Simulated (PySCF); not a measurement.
**AsF3 (arsenic trifluoride): M06-L/cc-pVDZ**

What is the vertical singlet–triplet gap of AsF3 (arsenic trifluoride) at M06-L/cc-pVDZ? 

The calculation is run with PySCF 2.14.0.

2 further runs of the same task are left out: 2 set aside as unsound or not needed. Runs told in other sessions of the task aren't counted.

## Step 1: The molecule

AsF3 has 4 atoms, charge 0, and is taken as a singlet. As SMILES, `F[As](F)F`. Geometry: a GFN2-xTB relaxation, a rough one for these elements and not checked as a minimum.

Bond lengths: F1–As2 1.720 Å, As2–F3 1.720 Å, As2–F4 1.720 Å. Angles: F1–As2–F3 92.9°, F1–As2–F4 92.8°, F3–As2–F4 92.8°.

## Step 2: The energy at M06-L/cc-pVDZ

calc.py

```python
from pyscf import gto, dft

mol = gto.M(
    atom=[
    ('F', (-0.422490, 0.400770, 1.336680)),
    ('As', (-0.493240, -0.488210, -0.134190)),
    ('F', (1.191490, -0.833320, -0.106760)),
    ('F', (-0.275770, 0.920760, -1.095730)),
],
    max_memory=1860,
    basis='cc-pvdz',
    charge=0,
    verbose=4,
)

calc0 = dft.RKS(mol, xc='m06-l')
calc0.grids.level = 5
calc0.conv_tol = 1e-10
calc0.kernel()
if not calc0.converged:
    calc0 = calc0.newton().run(calc0.mo_coeff, calc0.mo_occ)

e_final = calc0.e_tot
print('E(%s) = %.9f' % ('M06-L', e_final))
```

Command:

```
$ OMP_NUM_THREADS=1 python calc.py
```

Log:

```text
PySCF version 2.14.0

[INPUT] num. atoms = 4
[INPUT] num. electrons = 60
[INPUT] charge = 0
[INPUT] spin (= nelec alpha-beta = 2S) = 0
[INPUT] symmetry False subgroup None
[INPUT] Mole.unit = angstrom
[INPUT] Symbol           X                Y                Z      unit          X                Y                Z       unit  Magmom
[INPUT]  1 F     -0.422490000000   0.400770000000   1.336680000000 AA   -0.798390390367   0.757345538942   2.525959116184 Bohr   0.0
[INPUT]  2 As    -0.493240000000  -0.488210000000  -0.134190000000 AA   -0.932088513680  -0.922583191274  -0.253582348655 Bohr   0.0
[INPUT]  3 F      1.191490000000  -0.833320000000  -0.106760000000 AA    2.251589780158  -1.574746574123  -0.201747161059 Bohr   0.0
[INPUT]  4 F     -0.275770000000   0.920760000000  -1.095730000000 AA   -0.521129773371   1.739984226455  -2.070629606470 Bohr   0.0

[... 60 lines left out ...]
converged SCF energy = -2535.35568127639
E(M06-L) = -2535.355681276
```

It took 18 s on 1 thread of Arm Neoverse V2, shared host; peak memory 0.37 GiB.

## Step 3: The triplet, same level

input.py

```python
from pyscf import gto, dft

mol = gto.M(
    atom='''
F   -0.422490   0.400770   1.336680
As  -0.493240  -0.488210  -0.134190
F    1.191490  -0.833320  -0.106760
F   -0.275770   0.920760  -1.095730
''',
    spin=2,
    max_memory=1860,
    verbose=3,
    charge=0,
    basis='cc-pvdz',
)

myscf = dft.UKS(mol)
myscf.xc = 'm06-l'
myscf.conv_tol = 1e-10
myscf.grids.level = 5
myscf.kernel()
if not myscf.converged:
    myscf = myscf.newton().run(myscf.mo_coeff, myscf.mo_occ)

e_final = myscf.e_tot
print('E(%s) = %.9f' % ('M06-L', e_final))
```

Command:

```
$ OMP_NUM_THREADS=1 python input.py
```

Log:

```text
WARN: HOMO -0.0585265082211655 >= LUMO -0.343212678003826

WARN: HOMO -0.11348237474514 >= LUMO -0.218822065352256

WARN: HOMO -0.0916959846821959 >= LUMO -0.298324416873122

WARN: HOMO -0.100895628267155 >= LUMO -0.302547830605851

WARN: HOMO -0.099561132217175 >= LUMO -0.299597792541897

WARN: HOMO -0.0957160218416733 >= LUMO -0.29454351415712

WARN: HOMO -0.0958138294945123 >= LUMO -0.294654000684432

WARN: HOMO -0.095913007699659 >= LUMO -0.294753951035643

WARN: HOMO -0.0959631599714439 >= LUMO -0.294740592548951

WARN: HOMO -0.0959364692879179 >= LUMO -0.294704421326819

WARN: HOMO -0.0959414564685765 >= LUMO -0.294712061879805

WARN: HOMO -0.095939892664175 >= LUMO -0.294709518771888

WARN: HOMO -0.0959419075322576 >= LUMO -0.294712172953779

WARN: HOMO -0.0959409722407756 >= LUMO -0.294710816598265

WARN: HOMO -0.0959405544734722 >= LUMO -0.294710414487992

WARN: HOMO -0.0959409323672826 >= LUMO -0.29471085839351

WARN: HOMO -0.0959404913965325 >= LUMO -0.294710497455088

converged SCF energy = -2535.12755984028  <S^2> = 2.0038939  2S+1 = 3.0025948
E(M06-L) = -2535.127559840
```

Wall time 50 s (1 thread of Arm Neoverse V2, shared host); peak memory 0.41 GiB.

## Step 4: Results

At M06-L/cc-pVDZ:

| quantity | value |
| --- | --- |
| singlet: total energy | -2535.35568 Eh |
| singlet: dipole moment | 2.93 D |
| singlet: HOMO energy | -8.56 eV |
| singlet: LUMO energy | -1.43 eV |
| singlet: HOMO–LUMO gap | 7.13 eV |
| triplet: total energy | -2535.12756 Eh |
| triplet: dipole moment | 2.28 D |
| triplet: HOMO energy (highest over α and β) | -2.61 eV |
| triplet: ⟨S²⟩ | 2.004 |
| vertical energy of the triplet above the singlet | 6.208 eV |

At this shape the triplet lies 6.21 eV (599 kJ/mol) above the singlet. Mulliken charges (triplet) run from -0.32 on F3 to +0.90 on As2.
